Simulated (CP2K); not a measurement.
**C2HBF2 (SMILES C#CB(F)F) at PM3**

Aim: the energy change on altering one bond length of C2HBF2 at PM3, from 2 runs. 

The results are computed with CP2K 2026.2.

4 further runs of the same task are left out: 1 that didn't finish, 3 set aside as unsound or not needed.

### Step 1. The system as given

C2HBF2 has 6 atoms, charge 0, and is taken as a singlet. SMILES: `C#CB(F)F`. The shape is that of a PBE0-D4/def2-TZVP optimisation.

Bond lengths: C1–C2 1.203 Å, C2–B3 1.521 Å, B3–F4 1.316 Å, B3–F5 1.316 Å, C1–H6 1.066 Å. Angles: C1–C2–B3 180.0°, C2–B3–F4 121.1°, C2–B3–F5 121.1°, F4–B3–F5 117.8°, C2–C1–H6 180.0°.

### Step 2. A single-point energy at PM3

molecule.inp

```
&GLOBAL
    PROJECT_NAME molecule
    RUN_TYPE ENERGY
    PRINT_LEVEL MEDIUM
&END

&FORCE_EVAL
    METHOD QS
    &DFT
        &QS
            METHOD PM3
            EPS_DEFAULT 1.0E-10
            &SE
                &COULOMB
                    CUTOFF [angstrom] 50
                    RC_RANGE [angstrom] 0
                &END
                &EXCHANGE
                    CUTOFF [angstrom] 50
                    RC_RANGE [angstrom] 0
                &END
            &END
        &END
        &POISSON
            PERIODIC NONE
            POISSON_SOLVER ANALYTIC
        &END
        ! SCF settings
        &SCF
            SCF_GUESS ATOMIC
            EPS_SCF 1.0E-06
            MAX_SCF 80
            ADDED_MOS 2
            &DIAGONALIZATION
                ALGORITHM STANDARD
            &END
            &MIXING
                METHOD DIRECT_P_MIXING
                ALPHA 0.4
            &END
        &END
        ! extra output
        &PRINT
            &MOMENTS
                PERIODIC F
                REFERENCE COM
                MAX_MOMENT 1
            &END
            &MO ON
                ENERGIES T
                OCCUPATION_NUMBERS T
                NDIGITS 6
                &EACH
                    QS_SCF 0
                &END
                ADD_LAST NUMERIC
            &END
            &HIRSHFELD OFF
            &END
        &END
    &END
    &SUBSYS
        ! box in angstrom
        &CELL
            ABC 13.3 11.9 13.9
            PERIODIC NONE
        &END
        &COORD
            C     -0.883700     0.450800     1.253400
            C     -0.218600     0.106200     0.311700
            B      0.622000    -0.329200    -0.878400
            F      0.153600    -1.179500    -1.766600
            F      1.841700     0.131700    -1.054100
            H     -1.473000     0.756000     2.087900
        &END
        &TOPOLOGY
            &CENTER_COORDINATES
            &END
        &END
    &END
&END
```

The run is started by

```console
$ OMP_NUM_THREADS=1 cp2k.psmp molecule.inp > molecule.out
```

Log:

```text
CP2K| version string:                                       CP2K version 2026.2
[...]
 GLOBAL| Method name                                                        CP2K
[...]
 GLOBAL| Run type                                                         ENERGY
[...]
                             - Atoms:                                          6
[...]
                             - Spherical basis functions:                     21
[...]
 Number of electrons:                                                         26
[...]
     1 P_Mix/Diag. 0.40E+00    0.0     0.85062375       -39.0279943936 -3.90E+01
[...]
    15 DIIS/Diag.  0.23E-06    0.0     0.00000048       -43.8309898842 -6.34E-12
  *** SCF run converged in    15 steps ***
  Core-core repulsion energy [eV]:                           1485.25785878879833
  Core Hamiltonian energy [eV]:                             -2028.17041058169639
  Two-electron integral energy [eV]:                        -1299.57867751538379
  Electronic energy [eV]:                                   -2677.95974933938851
  Total energy [eV]:                                        -1192.70189055059018
  Atomic reference energy [eV]:                              1187.28046896016826
  Heat of formation [kcal/mol]:                              -125.02096180820260
[...]
 SE_DIPOLE| Moment [Debye]          0.72110735      -0.37428568      -1.02196814
 SE_DIPOLE| Derivative [a.u.]       0.00000000       0.00000000       0.00000000
 ENERGY| Total FORCE_EVAL ( QS ) energy [hartree]            -43.830989884155457
[...]
```

It took 0.22 s on 1 thread of Arm Neoverse V2, shared host.

### Step 3. The distorted shape at the same level

qs.inp

```
&global
   project qs
   run_type ENERGY
   print_level MEDIUM
&end global

&force_eval
   method QS
   &dft
      ! Quickstep
      &qs
         method PM3
         eps_default 1.0E-10
         &se
            &coulomb
               cutoff [angstrom] 50
               rc_range [angstrom] 0
            &end coulomb
            &exchange
               cutoff [angstrom] 50
               rc_range [angstrom] 0
            &end exchange
         &end se
      &end qs
      &poisson
         periodic NONE
         poisson_solver ANALYTIC
      &end poisson
      ! self-consistent field
      &scf
         scf_guess ATOMIC
         eps_scf 1.0E-06
         max_scf 80
         added_mos 2
         &diagonalization
            algorithm STANDARD
         &end diagonalization
         &mixing
            method DIRECT_P_MIXING
            alpha 0.4
         &end mixing
      &end scf
      ! extra output
      &print
         &moments
            periodic F
            reference COM
            max_moment 1
         &end moments
         &mo ON
            energies T
            occupation_numbers T
            ndigits 6
            &each
               qs_scf 0
            &end each
            add_last NUMERIC
         &end mo
         &hirshfeld OFF
         &end hirshfeld
      &end print
   &end dft
   &subsys
      &cell
         abc 13.7 12.2 14.4
         periodic NONE
      &end cell
      &coord
         C     -1.303975     0.668487     1.848414
         C     -0.638875     0.323887     0.906714
         B      0.622000    -0.329200    -0.878400
         F      0.153600    -1.179500    -1.766600
         F      1.841700     0.131700    -1.054100
         H     -1.893275     0.973687     2.682914
      &end coord
      &topology
         &center_coordinates
         &end center_coordinates
      &end topology
   &end subsys
&end force_eval
```

The run is started by

```console
$ OMP_NUM_THREADS=1 cp2k.psmp qs.inp > qs.out
```

Log:

```text
CP2K| version string:                                       CP2K version 2026.2
[...]
 GLOBAL| Method name                                                        CP2K
[...]
 GLOBAL| Run type                                                         ENERGY
[...]
                             - Atoms:                                          6
[...]
                             - Spherical basis functions:                     21
[...]
 Number of electrons:                                                         26
[...]
     1 P_Mix/Diag. 0.40E+00    0.0     0.86625335       -39.1586277627 -3.92E+01
[...]
    15 DIIS/Diag.  0.19E-06    0.0     0.00000051       -43.7134686684 -1.35E-11
  *** SCF run converged in    15 steps ***
  Core-core repulsion energy [eV]:                           1361.14837240230418
  Core Hamiltonian energy [eV]:                             -2023.74944136457452
  Two-electron integral energy [eV]:                        -1053.80581335267630
  Electronic energy [eV]:                                   -2550.65234804091278
  Total energy [eV]:                                        -1189.50397563860838
  Atomic reference energy [eV]:                              1187.28046896016826
  Heat of formation [kcal/mol]:                               -51.27528617524995
[...]
 SE_DIPOLE| Moment [Debye]         -1.14554838       0.59263197       1.62078748
 SE_DIPOLE| Derivative [a.u.]       0.00000000       0.00000000       0.00000000
 ENERGY| Total FORCE_EVAL ( QS ) energy [hartree]            -43.713468668445174
[...]
```

Run time: 0.22 s. Hardware: 1 thread of Arm Neoverse V2, shared host.

### Step 4. Results

At PM3:

```
                                                         quantity            value
                                        first shape: total energy     -43.83099 Eh
                                       first shape: dipole moment           1.31 D
                                         first shape: HOMO energy        -11.72 eV
                                         first shape: LUMO energy         -0.48 eV
                                       first shape: HOMO–LUMO gap         11.23 eV
                                   first shape: heat of formation  -125.0 kcal/mol
                                    distorted shape: total energy     -43.71347 Eh
                                   distorted shape: dipole moment           2.07 D
                                     distorted shape: HOMO energy        -10.60 eV
                                     distorted shape: LUMO energy         -1.00 eV
                                   distorted shape: HOMO–LUMO gap          9.61 eV
                               distorted shape: heat of formation   -51.3 kcal/mol
energy change with the C2–B3 bond stretched from 1.521 to 2.281 Å         3.198 eV
```

With the C2–B3 bond stretched from 1.521 to 2.281 Å the energy rises by 3.20 eV (309 kJ/mol). The first shape isn't relaxed at this level, so the change isn't measured from a minimum.
